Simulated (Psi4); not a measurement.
# MP2/aug-pcseg-1 (density fitting, density fitting for correlation, sweep point 2) run of CH8BNSi (SMILES BN(C)[SiH3])

Aim: the energy change on altering one bond length of CH8BNSi at MP2/aug-pcseg-1 (density fitting, density fitting for correlation, sweep point 2), from 2 runs. 

The results are computed with Psi4 1.11.

## Step 1: The structure to begin with

CH8BNSi: 12 atoms, total charge 0, spin state singlet. SMILES: `BN(C)[SiH3]`. The shape is that of a PBE0-D4/def2-TZVP optimisation.

Bond lengths: B1–N2 1.396 Å, N2–C3 1.458 Å, N2–Si4 1.751 Å, B1–H5 1.197 Å, B1–H6 1.200 Å, C3–H7 1.090 Å, C3–H8 1.095 Å, C3–H9 1.095 Å, Si4–H10 1.488 Å, Si4–H11 1.479 Å, Si4–H12 1.488 Å. Some angles: B1–N2–C3 121.9°, B1–N2–Si4 122.4°, C3–N2–Si4 115.8°, N2–B1–H5 119.3°, N2–B1–H6 119.3°, N2–C3–H7 109.8°, N2–C3–H8 111.1°, N2–C3–H9 111.1°, N2–Si4–H10 109.3°, N2–Si4–H11 109.3°.

## Step 2: A single-point energy at MP2/aug-pcseg-1 (density fitting, density fitting for correlation, sweep point 2)

Contents of job.py:

```python
import psi4

psi4.set_memory('1600 MB')
psi4.set_num_threads(1)
psi4.core.set_output_file('run.log', False)

geom = psi4.geometry("""
0 1
B      0.889800     0.833600     1.104200
N      0.070800     0.136300     0.215000
C     -1.362600    -0.009500     0.440600
Si     0.692900    -0.617800    -1.237300
H      2.061000     0.924100     0.872700
H      0.404800     1.328800     2.083400
H     -1.643400     0.494400     1.365400
H     -1.938000     0.428000    -0.381600
H     -1.644100    -1.064500     0.520900
H      0.397600    -2.076100    -1.200500
H      2.150200    -0.383200    -1.324900
H     -0.002200    -0.049200    -2.424100
symmetry c1
""")

psi4.set_options({
    'basis': 'aug-pcseg-1',
    'puream': True,
    'scf_type': 'df',
    'num_frozen_docc': 8,
})

e_tot = psi4.energy('mp2')
print(f'mp2 energy: {e_tot:.10f} Eh')
```

On the command line:

```bash
python job.py
```

run.log:

```text
[...]
  Running in c1 symmetry.
[...]
  Nuclear repulsion =  161.213784672090441
[...]
  Multiplicity = 1
[...]
  Nalpha       = 20
  Nbeta        = 20
[...]
    Number of basis functions: 168
[...]
   @DF-RHF iter   1:  -410.43497446364518   -6.08100e-01   2.88810e-03 DIIS/ADIIS
[...]
   @DF-RHF iter  11:  -410.58254337175140   -1.42109e-11   3.20879e-09 DIIS
[...]
    Orbital Energies [Eh]
    ---------------------
    Doubly Occupied:
       1A    -68.759202     2A    -15.539697     3A    -11.257493
       4A     -7.586553     5A     -6.129641     6A     -4.245263
       7A     -4.244757     8A     -4.244210     9A     -1.191510
      10A     -0.921266    11A     -0.753313    12A     -0.677306
      13A     -0.609496    14A     -0.603918    15A     -0.569022
      16A     -0.506367    17A     -0.490971    18A     -0.486363
      19A     -0.451606    20A     -0.403348
[...]
  @DF-RHF Final Energy:  -410.58254337175140
   => Energetics <=
    Nuclear Repulsion Energy =            161.2137846720904406
    One-Electron Energy =                -884.2500503865718429
    Two-Electron Energy =                 312.4537223427299750
    Total Energy =                       -410.5825433717513988
[...]
 Multipole Moments:
 ------------------------------------------------------------------------------------
     Multipole            Electronic (a.u.)      Nuclear  (a.u.)        Total (a.u.)
 ------------------------------------------------------------------------------------
 L = 1.  Multiply by 2.5417464519 to convert [e a0] to [Debye]
 Dipole X            :          1.8349955           -2.2570886           -0.4220931
 Dipole Y            :          0.4072802           -0.5783841           -0.1711040
 Dipole Z            :          0.0756384           -0.2218439           -0.1462054
 Magnitude           :                                                    0.4783463
[...]
```

Standard output:

```text
mp2 energy: -411.1022619638 Eh
```

Wall time 3.6 s (1 thread of Intel Xeon 6975P-C (Granite Rapids), shared host); peak memory 0.32 GiB.

## Step 3: The distorted shape, same level

Contents of job.py:

```python
import psi4

psi4.set_memory(1600000000)
psi4.set_num_threads(1)
psi4.set_output_file('run.log', False)

geom = psi4.geometry("""
0 1
B      1.004872     0.746106     1.268629
N      0.185872     0.048806     0.379429
C     -1.247528    -0.096994     0.605029
Si     0.807972    -0.705294    -1.072871
H      2.176072     0.836606     1.037129
H      0.519872     1.241306     2.247829
H     -1.528328     0.406906     1.529829
H     -1.938000     0.428000    -0.381600
H     -1.529028    -1.151994     0.685329
H      0.512672    -2.163594    -1.036071
H      2.265272    -0.470694    -1.160471
H      0.112872    -0.136694    -2.259671
symmetry c1
""")

psi4.set_options(dict(basis='aug-pcseg-1', puream=True, scf_type='df', num_frozen_docc=8))

result = psi4.energy("mp2")
print(f'mp2 energy: {result:.10f} Eh')
for k, v in sorted(psi4.core.scalar_variables().items()):
    print(f'{k:45s} {v:18.10f}')
```

On the command line:

```bash
python job.py
```

run.log:

```text
[...]
  Running in c1 symmetry.
[...]
  Nuclear repulsion =  160.409065113507751
[...]
  Multiplicity = 1
[...]
  Nalpha       = 20
  Nbeta        = 20
[...]
    Number of basis functions: 168
[...]
   @DF-RHF iter   1:  -410.40971643811918   -6.85925e-01   2.88762e-03 ADIIS/DIIS
[...]
   @DF-RHF iter  11:  -410.56057566231374   -3.04112e-11   5.47037e-09 DIIS
[...]
    Orbital Energies [Eh]
    ---------------------
    Doubly Occupied:
       1A    -68.760007     2A    -15.543398     3A    -11.281531
       4A     -7.589326     5A     -6.130445     6A     -4.246083
       7A     -4.245548     8A     -4.245000     9A     -1.192934
      10A     -0.907324    11A     -0.754655    12A     -0.678335
      13A     -0.608926    14A     -0.577435    15A     -0.571204
      16A     -0.505161    17A     -0.488090    18A     -0.482085
      19A     -0.453508    20A     -0.400179
[...]
  @DF-RHF Final Energy:  -410.56057566231374
   => Energetics <=
    Nuclear Repulsion Energy =            160.4090651135077508
    One-Electron Energy =                -882.6169340914615304
    Two-Electron Energy =                 311.6472933156400700
    Total Energy =                       -410.5605756623137381
[...]
 Multipole Moments:
 ------------------------------------------------------------------------------------
     Multipole            Electronic (a.u.)      Nuclear  (a.u.)        Total (a.u.)
 ------------------------------------------------------------------------------------
 L = 1.  Multiply by 2.5417464519 to convert [e a0] to [Debye]
 Dipole X            :          2.0173019           -2.3545429           -0.3372410
 Dipole Y            :          0.3044368           -0.5042856           -0.1998487
 Dipole Z            :          0.2778587           -0.3610986           -0.0832398
 Magnitude           :                                                    0.4007491
[...]
```

Standard output:

```text
mp2 energy: -411.0827634140 Eh
CURRENT CORRELATION ENERGY                         -0.5221877516
CURRENT ENERGY                                   -411.0827634140
CURRENT REFERENCE ENERGY                         -410.5605756623
CUSTOM SCS-MP2 CORRELATION ENERGY                  -0.5313484835
CUSTOM SCS-MP2 TOTAL ENERGY                      -411.0919241458
DD SOLVATION ENERGY                                 0.0000000000
HF KINETIC ENERGY                                 410.8611646406
HF POTENTIAL ENERGY                              -821.4217403029
HF TOTAL ENERGY                                  -410.5605756623
HF VIRIAL RATIO                                     1.9992683928
MP2 CORRELATION ENERGY                             -0.5221877516
MP2 DOUBLES ENERGY                                 -0.5221877516
MP2 OPPOSITE-SPIN CORRELATION ENERGY               -0.4122529611
MP2 SAME-SPIN CORRELATION ENERGY                   -0.1099347906
MP2 SINGLES ENERGY                                 -0.0000000000
MP2 TOTAL ENERGY                                 -411.0827634140
NUCLEAR REPULSION ENERGY                          160.4090651135
ONE-ELECTRON ENERGY                              -882.6169340915
PCM POLARIZATION ENERGY                             0.0000000000
PE ENERGY                                           0.0000000000
SCF ITERATION ENERGY                             -410.5605756623
SCF ITERATIONS                                     11.0000000000
SCF TOTAL ENERGY                                 -410.5605756623
SCS-MP2 CORRELATION ENERGY                         -0.5313484835
SCS-MP2 TOTAL ENERGY                             -411.0919241458
TWO-ELECTRON ENERGY                               311.6472933156
```

Run time: 4.5 s. Hardware: 1 thread of Intel Xeon 6975P-C (Granite Rapids), shared host; peak memory 0.32 GiB.

## Step 4: Summary of results

At MP2/aug-pcseg-1 (density fitting, density fitting for correlation, sweep point 2), 8 core orbitals frozen:

| quantity | value |
| --- | --- |
| first shape: total energy | -411.10226 Eh |
| first shape: HOMO energy (Hartree–Fock orbitals) | -10.98 eV |
| first shape: LUMO energy (Hartree–Fock orbitals) | 0.81 eV |
| first shape: HOMO–LUMO gap (Hartree–Fock orbitals) | 11.78 eV |
| first shape: correlation energy (8 core orbitals frozen) | -519.7 mEh |
| distorted shape: total energy | -411.08276 Eh |
| distorted shape: HOMO energy (Hartree–Fock orbitals) | -10.89 eV |
| distorted shape: LUMO energy (Hartree–Fock orbitals) | 0.81 eV |
| distorted shape: HOMO–LUMO gap (Hartree–Fock orbitals) | 11.69 eV |
| distorted shape: correlation energy (8 core orbitals frozen) | -522.2 mEh |
| energy change with the C3–H8 bond stretched from 1.095 to 1.314 Å | 0.531 eV |

With the C3–H8 bond stretched from 1.095 to 1.314 Å the energy rises by 0.53 eV (12.2 kcal/mol). The first shape isn't relaxed at this level, so the change isn't measured from a minimum.
